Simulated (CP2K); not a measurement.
# IPEA1-xTB run of AlBHSOF (SMILES FB1[O][AlH][S]1)

What is the energy difference between two shapes of AlBHSOF at IPEA1-xTB? Input form: an ASE script.

Program for the calculation: CP2K 2026.2.

6 further runs of the same task are left out: 3 that didn't finish, 3 set aside as unsound or not needed.

**1. The structure to begin with**

AlBHSOF: 6 atoms, total charge 0, spin state singlet. As SMILES, `FB1[O][AlH][S]1`. The shape comes from GFN2-xTB, which is rough for such elements, and wasn't checked as a minimum.

Bond lengths: F1–B2 1.313 Å, B2–O3 1.350 Å, O3–Al4 1.733 Å, B2–S5 1.854 Å, Al4–S5 2.213 Å, Al4–H6 1.496 Å. Angles: F1–B2–O3 122.8°, F1–B2–S5 123.7°, O3–B2–S5 113.5°, B2–O3–Al4 94.1°, O3–Al4–S5 85.2°, B2–S5–Al4 67.2°, O3–Al4–H6 124.2°, S5–Al4–H6 150.6°.

**2. Energy and gradient at IPEA1-xTB**

Contents of run.py:

```python
import numpy as np
from ase import Atoms
from ase.calculators.cp2k import CP2K

atoms = Atoms(['F', 'B', 'O', 'Al', 'S', 'H'],
              positions=[(-0.154020, 2.327640, 0.381210),
                         (-0.058140, 1.051330, 0.090510),
                         (-0.188310, 0.078260, 1.017640),
                         (0.066020, -1.206530, -0.116750),
                         (0.264050, 0.407660, -1.617950),
                         (0.070400, -2.658360, 0.245340)])
atoms.set_cell([8.5, 13.0, 10.6])
atoms.center()
inp = """
&FORCE_EVAL
  METHOD QUICKSTEP
  &DFT
    CHARGE 0
    MULTIPLICITY 1
    &QS
      METHOD XTB
      EPS_DEFAULT 1.0E-10
      &XTB
        GFN_TYPE TBLITE
        &TBLITE
          METHOD IPEA1
        &END TBLITE
        CHECK_ATOMIC_CHARGES F
      &END XTB
    &END QS
    &POISSON
      PERIODIC NONE
      POISSON_SOLVER ANALYTIC
    &END POISSON
    &SCF
      SCF_GUESS ATOMIC
      EPS_SCF 1.0E-06
      MAX_SCF 150
      ADDED_MOS 8
      &DIAGONALIZATION
        ALGORITHM STANDARD
      &END DIAGONALIZATION
      &MIXING
        METHOD DIRECT_P_MIXING
        ALPHA 0.4
      &END MIXING
      &SMEAR ON
        METHOD FERMI_DIRAC
        ELECTRONIC_TEMPERATURE [K] 300
      &END SMEAR
    &END SCF
    &PRINT
      &MOMENTS
        PERIODIC F
        REFERENCE COM
        MAX_MOMENT 1
      &END MOMENTS
      &MO ON
        ENERGIES T
        OCCUPATION_NUMBERS T
        NDIGITS 6
        &EACH
          QS_SCF 0
        &END EACH
        ADD_LAST NUMERIC
      &END MO
      &HIRSHFELD OFF
      &END HIRSHFELD
    &END PRINT
  &END DFT
  &SUBSYS
  &END SUBSYS
&END FORCE_EVAL
"""
calculator = CP2K(command="cp2k.psmp -s", label="run", inp=inp, basis_set=None, basis_set_file=None, potential_file=None, pseudo_potential=None, xc=None, cutoff=None, max_scf=None, charge=None, uks=False,
            force_eval_method=None, print_level="LOW", poisson_solver=None, stress_tensor=False)
atoms.calc = calculator
print("E / eV:", round(atoms.get_potential_energy(), 6))
forces = atoms.get_forces()
print(np.array2string(forces, precision=5, suppress_small=True))
print("largest force / (eV/A): %.4f" % np.linalg.norm(forces, axis=1).max())
```

Started as:

```
OMP_NUM_THREADS=1 python run.py
```

Output:

```text
E / eV: -477.320508
[[ 0.00579  0.44161 -0.10614]
 [-0.09609  0.08257  0.45605]
 [-0.1078   0.54147  0.51062]
 [ 0.21719 -0.76481 -1.02514]
 [-0.02166 -0.65722  0.292  ]
 [ 0.00258  0.35637 -0.12739]]
largest force / (eV/A): 1.2973
```

run.out:

```text
CP2K| version string:                                       CP2K version 2026.2
 CP2K| Input file name                                                   run.inp

 GLOBAL| Basis set file name                                           BASIS_SET
 GLOBAL| Potential file name                                           POTENTIAL
 GLOBAL| Coordinate file name                                      __STD_INPUT__
 GLOBAL| Method name                                                        CP2K
 GLOBAL| Project name                                                        run
 GLOBAL| Run type                                                   ENERGY_FORCE
 GLOBAL| FFT library                                                       FFTW3
 GLOBAL| Diagonalization library                                       ScaLAPACK
 GLOBAL| Global print level                                                  LOW
 GLOBAL| Total number of message passing processes                             1
 GLOBAL| Number of threads for this process                                    1
 GLOBAL| CPU model name                                                  UNKNOWN

 GENERATE|  Preliminary Number of Bonds generated:                             0
 GENERATE|  Achieved consistency in connectivity generation.

 *** WARNING in qs_kind_types.F:2330 :: Information provided in the input ***
[... 8 lines left out ...]
 *** WARNING in qs_kind_types.F:2330 :: Information provided in the input ***
[... 65 lines left out ...]
  Step     Update method      Time    Convergence         Total energy    Change
[... 21 lines left out ...]
  Repulsive potential energy:                                   0.09672729835653
[... 2 lines left out ...]
  Non-self consistent dispersion energy:                       -0.00181184600982
[... 4 lines left out ...]
  Total energy:                                               -17.54120666771144
[... 3 lines left out ...]
 TB_DIPOLE| Ref. Point [Bohr]       8.02673896      13.21472193      10.04224473
[... 2 lines left out ...]
 TB_DIPOLE| Derivative [a.u.]       0.00000000       0.00000000       0.00000000
[... 39 lines left out ...]
 -------------------------------------------------------------------------------
```

It took 1.4 s on 1 thread of Arm Neoverse N1, shared host; peak memory 0.14 GiB.

**3. The distorted shape**

run.py: that of step 2 with these lines changed.

```diff
@@ -5,11 +5,11 @@
 atoms = Atoms(['F', 'B', 'O', 'Al', 'S', 'H'],
-              positions=[(-0.154020, 2.327640, 0.381210),
-                         (-0.058140, 1.051330, 0.090510),
-                         (-0.188310, 0.078260, 1.017640),
-                         (0.066020, -1.206530, -0.116750),
-                         (0.264050, 0.407660, -1.617950),
-                         (0.070400, -2.658360, 0.245340)])
+              positions=[(-0.168705, 2.331050, 0.372744),
+                         (-0.044856, 1.024543, 0.071702),
+                         (-0.205657, 0.083697, 1.038978),
+                         (0.061099, -1.227832, -0.120720),
+                         (0.276713, 0.452831, -1.603678),
+                         (0.098543, -2.676192, 0.253614)])
 atoms.set_cell([8.5, 13.0, 10.6])
 atoms.center()
-inp = """
+cp2k_input = """
 &FORCE_EVAL
@@ -17,4 +17,2 @@
   &DFT
-    CHARGE 0
-    MULTIPLICITY 1
     &QS
@@ -74,5 +72,5 @@
 """
-calculator = CP2K(command="cp2k.psmp -s", label="run", inp=inp, basis_set=None, basis_set_file=None, potential_file=None, pseudo_potential=None, xc=None, cutoff=None, max_scf=None, charge=None, uks=False,
+calc = CP2K(command="cp2k.psmp -s", label="mol", inp=cp2k_input, basis_set=None, basis_set_file=None, potential_file=None, pseudo_potential=None, xc=None, cutoff=None, max_scf=None, charge=None, uks=False,
             force_eval_method=None, print_level="LOW", poisson_solver=None, stress_tensor=False)
-atoms.calc = calculator
+atoms.calc = calc
 print("E / eV:", round(atoms.get_potential_energy(), 6))
```

Started as:

```
OMP_NUM_THREADS=1 python run.py
```

Output:

```text
E / eV: -477.229572
[[ 0.16913 -0.73053 -0.37489]
 [-0.59547  1.74386  1.98932]
 [ 0.09938  0.10156 -0.30618]
 [ 0.2083  -0.09266 -0.72168]
 [ 0.14331 -1.40395 -0.40804]
 [-0.02465  0.38172 -0.17853]]
largest force / (eV/A): 2.7116
```

mol.out:

```text
CP2K| version string:                                       CP2K version 2026.2
 CP2K| Input file name                                                   mol.inp

 GLOBAL| Basis set file name                                           BASIS_SET
 GLOBAL| Potential file name                                           POTENTIAL
 GLOBAL| Coordinate file name                                      __STD_INPUT__
 GLOBAL| Method name                                                        CP2K
 GLOBAL| Project name                                                        mol
 GLOBAL| Run type                                                   ENERGY_FORCE
 GLOBAL| FFT library                                                       FFTW3
 GLOBAL| Diagonalization library                                       ScaLAPACK
 GLOBAL| Global print level                                                  LOW
 GLOBAL| Total number of message passing processes                             1
 GLOBAL| Number of threads for this process                                    1
 GLOBAL| CPU model name                                                  UNKNOWN

 GENERATE|  Preliminary Number of Bonds generated:                             0
 GENERATE|  Achieved consistency in connectivity generation.

 *** WARNING in qs_kind_types.F:2330 :: Information provided in the input ***
[... 8 lines left out ...]
 *** WARNING in qs_kind_types.F:2330 :: Information provided in the input ***
[... 65 lines left out ...]
  Step     Update method      Time    Convergence         Total energy    Change
[... 21 lines left out ...]
  Repulsive potential energy:                                   0.09181580008089
[... 2 lines left out ...]
  Non-self consistent dispersion energy:                       -0.00180824826651
[... 4 lines left out ...]
  Total energy:                                               -17.53786483385115
[... 3 lines left out ...]
 TB_DIPOLE| Ref. Point [Bohr]       8.02917810      13.24116287      10.01459733
[... 2 lines left out ...]
 TB_DIPOLE| Derivative [a.u.]       0.00000000       0.00000000       0.00000000
[... 39 lines left out ...]
 -------------------------------------------------------------------------------
```

Wall time 1.4 s (1 thread of Arm Neoverse N1, shared host); peak memory 0.14 GiB.

**4. Summary of results**

Level: IPEA1-xTB.

| quantity | value |
| --- | --- |
| first shape: total energy | -17.54121 Eh |
| first shape: dipole moment (from atomic charges alone) | 3.45 D |
| first shape: HOMO energy | -12.29 eV |
| first shape: LUMO energy | -7.92 eV |
| first shape: HOMO–LUMO gap | 4.38 eV |
| distorted shape: total energy | -17.53786 Eh |
| distorted shape: dipole moment (from atomic charges alone) | 3.99 D |
| distorted shape: HOMO energy | -12.39 eV |
| distorted shape: LUMO energy | -8.08 eV |
| distorted shape: HOMO–LUMO gap | 4.32 eV |
| energy change with the atoms displaced | 0.091 eV |

In words: With the atoms displaced the energy rises by 0.09 eV (8.8 kJ/mol). The first shape isn't relaxed at this level, so the change isn't measured from a minimum. The dipole (first shape) comes from point charges on the atoms alone, without atomic dipoles, so it is partial. The dipole (distorted shape) comes from point charges on the atoms alone, without atomic dipoles, so it is partial.
